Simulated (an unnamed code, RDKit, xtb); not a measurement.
# C2H8N2OSi2: ranking a sample of isomers

Which of a sample of isomers of C2H8N2OSi2 is the most stable in the gas at 298.15 K, and what are its properties? The sample is small against all isomers, and the most stable one of this formula need not be in it.

The funnel: GFN2-xTB relaxations, single points with a density functional, relaxations at PBE0-D3(BJ)/def2-SVP, harmonic vibrations (at GFN2-xTB), and a last energy at a higher level. All values are calculated.

1 further run of the same task is left out (set aside as unsound or not needed).

### Step 1. Drawing up candidates

Isomers were taken from a list of plausible structures; this is a sample, not all of them. That gives 8 candidates.

```
label                    SMILES     spin
 c004     C[Si@](N)(C#N)O[SiH3]  singlet
 c055      N#CCO[Si@H](N)[SiH3]  singlet
 c094      O=CN1[SiH2]CN[SiH2]1  singlet
 c174      CN([SiH2]O)[SiH2]C#N  singlet
 c187        N#CC[SiH2]O[SiH2]N  singlet
 c290  N[Si@@H]1C[Si@@H](N)C1=O  singlet
 c586    CC(=O)N1[SiH2]N[SiH2]1  singlet
 c997      CO[Si@H](N)[SiH2]C#N  singlet
```

Candidates are built by distance geometry, with a force field where one applies, in up to four conformers (letters a to d).

### Step 2. Search with GFN2-xTB

All 24 starts are relaxed the same way. One of them, c586a (taken from a list of plausible isomers, embedded by distance geometry and MMFF94), in full:

start.xyz reads:

```xyz
15
c586a
C     -1.525099    -1.551058     0.582290
C     -0.110897    -1.016254     0.634252
N      0.064143     0.006653    -0.246806
N      2.319521     0.821081    -0.096426
O      0.692655    -1.526340     1.432873
Si     1.525904    -0.107046    -1.229549
Si     0.839587     1.421778     0.449489
H     -2.167680    -1.052067    -0.141496
H     -1.993846    -1.478586     1.594544
H     -1.461123    -2.635063     0.297474
H      1.370031     0.637124    -2.488471
H      2.063532    -1.486393    -1.275684
H      2.629834     0.155323     0.626171
H      0.497800     2.683559    -0.252000
H      0.841145     1.416326     1.939063
```

The run is started by

```
$ xtb start.xyz --gfn 2 --opt
```

Standard output, shortened:

```text
* xtb version 6.7.1
[...]
          :  # basis functions                  48          :
[...]
          :  # electrons                        40          :
[...]
          :  Hamiltonian                  GFN2-xTB          :
[...]
          :  net charge                          0          :
          :  unpaired electrons                  0          :
[...]
   *** convergence criteria satisfied after 15 iterations ***
[...]
   *** GEOMETRY OPTIMIZATION CONVERGED AFTER 45 ITERATIONS ***
[...]
   *** convergence criteria satisfied after 3 iterations ***
[...]
         ::                     SUMMARY                     ::
         :::::::::::::::::::::::::::::::::::::::::::::::::::::
         :: total energy             -21.829175726818 Eh    ::
         :: gradient norm              0.000725415863 Eh/a0 ::
         :: HOMO-LUMO gap              4.183381199253 eV    ::
         ::.................................................::
         :: SCC energy               -22.066014079572 Eh    ::
         :: -> isotropic ES            0.090574876163 Eh    ::
         :: -> anisotropic ES          0.003801279350 Eh    ::
         :: -> anisotropic XC         -0.000341040553 Eh    ::
         :: -> dispersion             -0.012330049535 Eh    ::
         :: repulsion energy           0.236838352754 Eh    ::
         :: add. restraining           0.000000000000 Eh    ::
         :: total charge              -0.000000000000 e     ::
         :::::::::::::::::::::::::::::::::::::::::::::::::::::
[...]
        20        2.0000           -0.3797355             -10.3331 (HOMO)
        21                         -0.2259991              -6.1497 (LUMO)
[...]
     #   Z          covCN         q      C6AA      α(0)
     1   6          3.755    -0.137    23.200     6.868
     2   6          2.794     0.282    22.235     7.724
     3   7          2.567    -0.391    30.131     8.152
     4   7          2.510    -0.443    31.637     8.353
     5   8          0.860    -0.453    22.771     6.398
     6  14          4.165     0.544    95.602    18.696
     7  14          4.196     0.565    95.102    18.647
     8   1          0.925     0.043     2.408     2.427
     9   1          0.925     0.066     2.125     2.280
    10   1          0.925     0.051     2.308     2.376
    11   1          0.919    -0.074     4.746     3.407
    12   1          0.920    -0.073     4.706     3.393
    13   1          0.861     0.140     1.470     1.900
    14   1          0.921    -0.060     4.349     3.262
[...]
     #   Z sym  total        # sym  WBO       # sym  WBO       # sym  WBO
 ---------------------------------------------------------------------------
     1   6      3.996 --     9      0.984     2      0.980     8      0.978
                            10      0.970
     2   6      3.950 --     5      1.676     3      1.290     1      0.980
     3   7      3.413 --     2      1.290     6      0.895     7      0.868
                             5      0.154
     4   7      3.292 --     6      1.083     7      1.033    13      0.970
     5   8      2.001 --     2      1.676     3      0.154
     6  14      3.756 --     4      1.083     3      0.895    12      0.877
                            11      0.876
     7  14      3.696 --     4      1.033    14      0.879    15      0.879
                             3      0.868
     8   1      0.998 --     1      0.978
     9   1      0.995 --     1      0.984
[...]
molecular dipole:
                 x           y           z       tot (Debye)
 q only:        1.185       0.141      -1.313
   full:        1.080      -0.044      -1.418       4.531
molecular quadrupole (traceless):
[...]
          | TOTAL ENERGY              -21.829175726818 Eh   |
          | GRADIENT NORM               0.000725415863 Eh/α |
          | HOMO-LUMO GAP               4.183381199253 eV   |
           -------------------------------------------------
[...]
```

### Step 3. What the search left

24 of the 24 relaxations converged; 1 ended on a minimum already found. 23 distinct structures remain, the lowest 22 here:

```
label  start                          SMILES after     spin  energy (kcal/mol)
c586a  drawn  [CH3][C]([O])[N]1[SiH2][NH][SiH2]1 ‡  singlet                0.0
c187b  drawn                    N#CC[SiH2]O[SiH2]N  singlet                3.6
c187a  drawn                    N#CC[SiH2]O[SiH2]N  singlet                5.5
c187d  drawn                    N#CC[SiH2]O[SiH2]N  singlet                6.5
c187c  drawn                    N#CC[SiH2]O[SiH2]N  singlet                6.8
c094b  drawn                  O=CN1[SiH2]CN[SiH2]1  singlet               12.7
c094a  drawn                  O=CN1[SiH2]CN[SiH2]1  singlet               13.4
c004b  drawn                 C[Si@](N)(C#N)O[SiH3]  singlet               19.8
c004a  drawn                 C[Si@](N)(C#N)O[SiH3]  singlet               20.3
c004c  drawn                 C[Si@](N)(C#N)O[SiH3]  singlet               20.5
c174d  drawn                  CN([SiH2]O)[SiH2]C#N  singlet               30.8
c174c  drawn                  CN([SiH2]O)[SiH2]C#N  singlet               31.9
c174b  drawn                  CN([SiH2]O)[SiH2]C#N  singlet               32.8
c174a  drawn                  CN([SiH2]O)[SiH2]C#N  singlet               33.3
c055a  drawn                  N#CCO[Si@H](N)[SiH3]  singlet               58.3
c055c  drawn                  N#CCO[Si@H](N)[SiH3]  singlet               58.8
c055d  drawn                  N#CCO[Si@H](N)[SiH3]  singlet               59.6
c055b  drawn                  N#CCO[Si@H](N)[SiH3]  singlet               60.5
c997d  drawn                  CO[Si@H](N)[SiH2]C#N  singlet               62.3
c997a  drawn                  CO[Si@H](N)[SiH2]C#N  singlet               63.2
c997c  drawn                  CO[Si@H](N)[SiH2]C#N  singlet               64.1
c997b  drawn                  CO[Si@H](N)[SiH2]C#N  singlet               64.2
```

‡ marks the bonded skeleton alone, with all bonds drawn single: no Lewis structure was assigned that passes a check against the bond lengths.

### Step 4. Second filter: single points

A choice of the minima (the low ones first, few conformers of a pattern, up to a cap) and the lowest that fell apart get a single point at r2SCAN-D4/def2-SVP on the tight-binding geometry, and one at HF/STO-3G for comparison. The lowest singlets are also tried as triplets at the same geometry (label ending in t). Within 30 kcal/mol but not screened, among others: c187d, c187c, c004c. The first, c586a:

input.yaml reads:

```yaml
crystal:
  periodic: [false, false, false]
  atoms:
    - {symbol: C, position_ang: [-1.345815, -1.792313, 0.250188]}
    - {symbol: C, position_ang: [-0.693651, -0.625404, 0.961101]}
    - {symbol: N, position_ang: [0.357770, -0.075003, 0.338078]}
    - {symbol: N, position_ang: [2.202297, 0.994367, -0.528168]}
    - {symbol: O, position_ang: [-1.076728, -0.205121, 2.037271]}
    - {symbol: Si, position_ang: [1.256173, -0.319188, -1.151740]}
    - {symbol: Si, position_ang: [1.323143, 1.266929, 0.962449]}
    - {symbol: H, position_ang: [-1.530419, -1.538666, -0.790460]}
    - {symbol: H, position_ang: [-2.278580, -2.047397, 0.745823]}
    - {symbol: H, position_ang: [-0.674842, -2.649034, 0.283203]}
    - {symbol: H, position_ang: [0.462328, -0.011999, -2.337301]}
    - {symbol: H, position_ang: [1.928839, -1.612597, -1.193904]}
    - {symbol: H, position_ang: [2.999186, 1.468962, -0.910190]}
    - {symbol: H, position_ang: [0.586607, 2.520163, 0.998968]}
    - {symbol: H, position_ang: [2.069199, 0.915337, 2.160404]}
basis:
  gaussian:
    orbitals: def2-SVP
scf:
  lower_state_search: "off"
hamiltonian:
  xc: r2scan
  dispersion: d4
```

The run is started by

```
$ dft run input.yaml --threads 4 --pin off --max-ram 7830MiB --events-out events.jsonl --progress --plain --runs-dir runs
```

Standard output, shortened:

```text
Warning: RAYON_NUM_THREADS=4 ignored (pool sized by the plan → 4); use --threads N
Functional definition: r2SCAN
  name "r2SCAN"
[...]
1659 factors; their error is unknown
[...]
mean field -22973.24854401 eV, -844.2513121651 hartree, gradient 2.6e-6 eV, S^2 0.000000; 0 other end points of the search recorded, 0 dependent functions left out
reference -22973.24855582 eV, -844.2513125993 hartree; 35, 35 occupied and 111, 111 virtual orbitals, 1659 factors
Total energy: -22973.36012989 eV, -844.2554128705 hartree
Checks for a lower state left out: stability, starts, cluster_reference, orbital_swaps, neighbouring_geometries, increment
```

Run time: 2.6 s. Hardware: 4 threads of Arm Neoverse V1, shared host; peak memory 0.2 GiB.

Relative energies in kcal/mol, each column from its lowest structure that stays in one piece:

```
 label                                SMILES     spin  GFN2-xTB  HF/STO-3G  r2SCAN-D4/def2-SVP
 c004a                 C[Si@](N)(C#N)O[SiH3]  singlet      20.3        0.3                 0.0
 c004b                 C[Si@](N)(C#N)O[SiH3]  singlet      19.8        0.0                 0.3
 c586a  [CH3][C]([O])[N]1[SiH2][NH][SiH2]1 ‡  singlet       0.0       13.9                11.0
 c187b                    N#CC[SiH2]O[SiH2]N  singlet       3.6       23.5                13.5
 c187a                    N#CC[SiH2]O[SiH2]N  singlet       5.5       22.4                15.9
 c094b                  O=CN1[SiH2]CN[SiH2]1  singlet      12.7       13.5                27.7
 c094a                  O=CN1[SiH2]CN[SiH2]1  singlet      13.4       13.3                27.8
c586at  [CH3][C]([O])[N]1[SiH2][NH][SiH2]1 ‡  triplet         –          –               123.9
c004at                 C[Si@](N)(C#N)O[SiH3]  triplet         –          –               141.6
```

‡ marks the bonded skeleton alone, with all bonds drawn single: no Lewis structure was assigned that passes a check against the bond lengths.

Measured from c004a, GFN2-xTB misplaces c094b by 35 kcal/mol against r2SCAN-D4/def2-SVP, so minima dropped on its energies alone could hide the lowest isomer.

### Step 5. Relaxing the best candidates

3 candidates are relaxed at PBE0-D3(BJ)/def2-SVP (chosen among the lowest in one piece, one conformer a pattern). The first, c004a:

input.yaml reads:

```yaml
basis:
  gaussian: {orbitals: def2-SVP}
crystal:
  periodic: [false, false, false]
  atoms:
    - {symbol: C, position_ang: [0.158217, -0.761961, -0.921122]}
    - {symbol: C, position_ang: [-0.706243, -1.102108, 2.044690]}
    - {symbol: N, position_ang: [1.754785, 0.161306, 1.397376]}
    - {symbol: N, position_ang: [-1.242330, -1.777926, 2.797106]}
    - {symbol: O, position_ang: [-0.694083, 1.399075, 0.805564]}
    - {symbol: Si, position_ang: [0.151172, 0.009985, 0.803343]}
    - {symbol: Si, position_ang: [-1.828709, 2.553083, 0.689347]}
    - {symbol: H, position_ang: [0.674645, -0.124453, -1.632764]}
    - {symbol: H, position_ang: [0.655028, -1.726343, -0.916733]}
    - {symbol: H, position_ang: [-0.852837, -0.910223, -1.288221]}
    - {symbol: H, position_ang: [1.917559, 0.471962, 2.340878]}
    - {symbol: H, position_ang: [2.491014, 0.479021, 0.789995]}
    - {symbol: H, position_ang: [-2.551894, 2.336165, -0.563301]}
    - {symbol: H, position_ang: [-1.073007, 3.804469, 0.678115]}
    - {symbol: H, position_ang: [-2.694877, 2.421034, 1.857060]}
hamiltonian: {xc: {name: PBE0}, dispersion: d3bj}
scf: {lower_state_search: off}
relax: {f_tol: 0.006}
```

The run is started by

```
$ dft run input.yaml --threads 4 --pin off --max-ram 7830MiB --events-out events.jsonl --progress --plain --runs-dir runs
```

Standard output, shortened:

```text
Warning: RAYON_NUM_THREADS=4 ignored (pool sized by the plan → 4); use --threads N
[...]
Functional definition: PBE0
  name "PBE0"
[...]
1563 factors; integrals over basis functions are off by at most 4.2e-4 eV
[...]
mean field -22964.21353715 eV, -843.9192817872 hartree, gradient 1.5e-6 eV, S^2 0.000000; 0 other end points of the search recorded, 0 dependent functions left out
[...]
reference -22964.21357034 eV, -843.9192830069 hartree; 35, 35 occupied and 111, 111 virtual orbitals, 1563 factors
relax step   1: F+E_penalty+E_count = -22964.55145822 eV  Δ(F+E_penalty+E_count) = +0.000e0 eV  max|allowed force component| = 1.431e0 eV/Å  Δτ_max = 0.0000 Å  (16 SCF iters, accepted)
[...]
relax step  14: F+E_penalty+E_count = -22964.71126425 eV  Δ(F+E_penalty+E_count) = -7.271e-5 eV  max|allowed force component| = 8.240e-3 eV/Å  Δτ_max = 0.0187 Å  (22 SCF iters, accepted)
[...]
Atom 6 at    -1.779818     2.539259     0.809909 Å, force    -0.004833     0.003766     0.001544 eV/Å
Atom 7 at     0.882929    -0.493221    -1.688080 Å, force     0.000537     0.000441    -0.000266 eV/Å
Atom 8 at     0.862745    -1.968135    -0.679422 Å, force     0.000675    -0.001218     0.000808 eV/Å
Atom 9 at    -0.660589    -1.305303    -1.343745 Å, force    -0.001129    -0.000614    -0.000413 eV/Å
Atom 10 at     1.671566     0.769453     2.241560 Å, force     0.002744     0.002015    -0.000033 eV/Å
Atom 11 at     2.394023     0.689212     0.727241 Å, force     0.002041     0.001263     0.003317 eV/Å
Atom 12 at    -2.562003     3.135421    -0.308550 Å, force     0.001040     0.000594     0.000359 eV/Å
Atom 13 at    -0.864483     3.573395     1.381215 Å, force     0.000201     0.001049    -0.000663 eV/Å
Atom 14 at    -2.703793     2.059971     1.879399 Å, force    -0.000891    -0.000233    -0.000490 eV/Å
Dipole moment:     0.594094     0.443030    -0.453879 e Å
Checks for a lower state left out: stability, starts, cluster_reference, orbital_swaps, neighbouring_geometries, increment
```

It took 2.5 min on 4 threads of Arm Neoverse V1, shared host; peak memory 0.4 GiB.

Energy change by step (eV): 0.0000, -0.1322, -0.1425, -0.1437, -0.1454, -0.1484, -0.1501, -0.1514, -0.1583, -0.1592, -0.1595, -0.1596, -0.1597, -0.1598, -0.1598, -0.1598, -0.1599, -0.1599, -0.1600, -0.1601, -0.1602, -0.1602, -0.1603, -0.1603, -0.1604, -0.1605, -0.1606, -0.1606, -0.1607, -0.1608.

After the run. Bond lengths: C2–N4 1.160 Å, C1–Si6 1.850 Å, C2–Si6 1.871 Å, N3–Si6 1.708 Å, O5–Si6 1.655 Å, O5–Si7 1.662 Å, C1–H8 1.101 Å, C1–H9 1.100 Å, C1–H10 1.100 Å, N3–H11 1.013 Å, N3–H12 1.013 Å, Si7–H13 1.489 Å, Si7–H14 1.495 Å, Si7–H15 1.492 Å. Some angles: N4–C2–Si6 179.0°, C1–Si6–C2 111.1°, C1–Si6–N3 111.6°, C1–Si6–O5 108.3°, C2–Si6–N3 104.6°, C2–Si6–O5 104.8°, N3–Si6–O5 116.1°, Si6–O5–Si7 145.0°, Si6–C1–H8 110.3°, Si6–C1–H9 111.0°.

### Step 6. The relaxed candidates

```
label     spin  r2SCAN-D4/def2-SVP (kcal/mol)  PBE0-D3(BJ)/def2-SVP, relaxed (kcal/mol)     time
c004a  singlet                            0.0                                       0.0  2.5 min
c586a  singlet                           11.0                                       7.1     50 s
c187b  singlet                           13.5                                       9.1     89 s
```

c004a: Bond lengths: C2–N4 1.160 Å, C1–Si6 1.850 Å, C2–Si6 1.871 Å, N3–Si6 1.708 Å, O5–Si6 1.655 Å, O5–Si7 1.662 Å, C1–H8 1.101 Å, C1–H9 1.100 Å, C1–H10 1.100 Å, N3–H11 1.013 Å, N3–H12 1.013 Å, Si7–H13 1.489 Å, Si7–H14 1.495 Å, Si7–H15 1.492 Å. Some angles: N4–C2–Si6 179.0°, C1–Si6–C2 111.1°, C1–Si6–N3 111.6°, C1–Si6–O5 108.3°, C2–Si6–N3 104.6°, C2–Si6–O5 104.8°, N3–Si6–O5 116.1°, Si6–O5–Si7 145.0°, Si6–C1–H8 110.3°, Si6–C1–H9 111.0°.

c586a: Bond lengths: C1–C2 1.510 Å, C2–N3 1.371 Å, C2–O5 1.215 Å, N3–Si6 1.769 Å, N4–Si6 1.738 Å, N3–Si7 1.778 Å, N4–Si7 1.755 Å, C1–H8 1.101 Å, C1–H9 1.096 Å, C1–H10 1.101 Å, Si6–H11 1.495 Å, Si6–H12 1.495 Å, N4–H13 1.009 Å, Si7–H14 1.490 Å, Si7–H15 1.490 Å. Some angles: C1–C2–N3 115.9°, C1–C2–O5 123.0°, N3–C2–O5 121.0°, C2–N3–Si6 140.6°, C2–N3–Si7 125.7°, Si6–N3–Si7 93.7°, N3–Si6–N4 85.7°, Si6–N4–Si7 95.6°, N3–Si7–N4 84.9°, C2–C1–H8 110.3°.

c187b: Bond lengths: C1–C2 1.445 Å, C1–N3 1.159 Å, C2–Si6 1.911 Å, O5–Si6 1.642 Å, N4–Si7 1.709 Å, O5–Si7 1.686 Å, C2–H8 1.103 Å, C2–H9 1.102 Å, Si6–H10 1.489 Å, Si6–H11 1.493 Å, Si7–H12 1.490 Å, Si7–H13 1.486 Å, N4–H14 1.018 Å, N4–H15 1.013 Å. Some angles: C1–C2–Si6 110.8°, C2–C1–N3 175.9°, C2–Si6–O5 109.2°, Si6–O5–Si7 141.2°, N4–Si7–O5 115.4°, C1–C2–H8 110.3°, C1–C2–H9 109.4°, Si6–C2–H8 109.4°, Si6–C2–H9 109.2°, C2–Si6–H10 107.1°.

### Step 7. Vibrations and thermal terms

The lowest few in one piece go on as finalists. In this search the thermal terms come from GFN2-xTB at its own nearest minimum. The first, c004a:

start.xyz reads:

```xyz
15
c004a
C      0.318881    -1.042793    -0.918101
C     -0.812899    -0.925908     1.931452
N      1.600805     0.416224     1.294789
N     -1.395371    -1.490939     2.759928
O     -0.893786     1.270916     0.203846
Si     0.100233     0.005532     0.589890
Si    -1.779818     2.539259     0.809909
H      0.882929    -0.493221    -1.688080
H      0.862745    -1.968135    -0.679422
H     -0.660589    -1.305303    -1.343745
H      1.671566     0.769453     2.241560
H      2.394023     0.689212     0.727241
H     -2.562003     3.135421    -0.308550
H     -0.864483     3.573395     1.381215
H     -2.703793     2.059971     1.879399
```

The run is started by

```
$ xtb start.xyz --gfn 2 --ohess tight
```

Standard output, shortened:

```text
* xtb version 6.7.1
[...]
          :  # basis functions                  48          :
[...]
          :  # electrons                        40          :
[...]
          :  Hamiltonian                  GFN2-xTB          :
[...]
          :  net charge                          0          :
          :  unpaired electrons                  0          :
[...]
   *** convergence criteria satisfied after 14 iterations ***
[...]
   *** GEOMETRY OPTIMIZATION CONVERGED AFTER 37 ITERATIONS ***
[...]
   *** convergence criteria satisfied after 3 iterations ***
[...]
         ::                     SUMMARY                     ::
         :::::::::::::::::::::::::::::::::::::::::::::::::::::
         :: total energy             -21.796751339244 Eh    ::
         :: gradient norm              0.000114844669 Eh/a0 ::
         :: HOMO-LUMO gap              4.455789835454 eV    ::
         ::.................................................::
         :: SCC energy               -22.089790461052 Eh    ::
         :: -> isotropic ES            0.067276091881 Eh    ::
         :: -> anisotropic ES          0.005226162766 Eh    ::
         :: -> anisotropic XC          0.021424454515 Eh    ::
         :: -> dispersion             -0.010935166416 Eh    ::
         :: repulsion energy           0.293039121808 Eh    ::
         :: add. restraining           0.000000000000 Eh    ::
         :: total charge              -0.000000000000 e     ::
         :::::::::::::::::::::::::::::::::::::::::::::::::::::
[...]
        20        2.0000           -0.3962010             -10.7812 (HOMO)
        21                         -0.2324539              -6.3254 (LUMO)
[...]
molecular dipole:
                 x           y           z       tot (Debye)
 q only:        0.535       0.813      -0.514
   full:        0.821       1.088      -0.968       4.249
molecular quadrupole (traceless):
[...]
          | TOTAL ENERGY              -21.796751339255 Eh   |
          | TOTAL ENTHALPY            -21.685576675260 Eh   |
          | TOTAL FREE ENERGY         -21.735145620621 Eh   |
          | GRADIENT NORM               0.000114859738 Eh/α |
[...]
```

### Step 8. Zero-point energy and free-energy terms

As xtb prints them, at 298.15 K, with its own treatment of low modes:

```
label                                SMILES     spin  lowest mode (cm⁻¹)  zero-point (kcal/mol)  G − E (kcal/mol)
c004a                 C[Si@](N)(C#N)O[SiH3]  singlet                 20i                   62.0              38.7
c586a  [CH3][C]([O])[N]1[SiH2][NH][SiH2]1 ‡  singlet                  71                   63.1              41.4
c187b                    N#CC[SiH2]O[SiH2]N  singlet                  36                   61.5              38.5
```

‡ marks the bonded skeleton alone, with all bonds drawn single: no Lewis structure was assigned that passes a check against the bond lengths.

c004a keeps an imaginary mode, a small one that points to a nearly free motion; the harmonic terms are rough for it.

(Continued in part 2 of 2.)
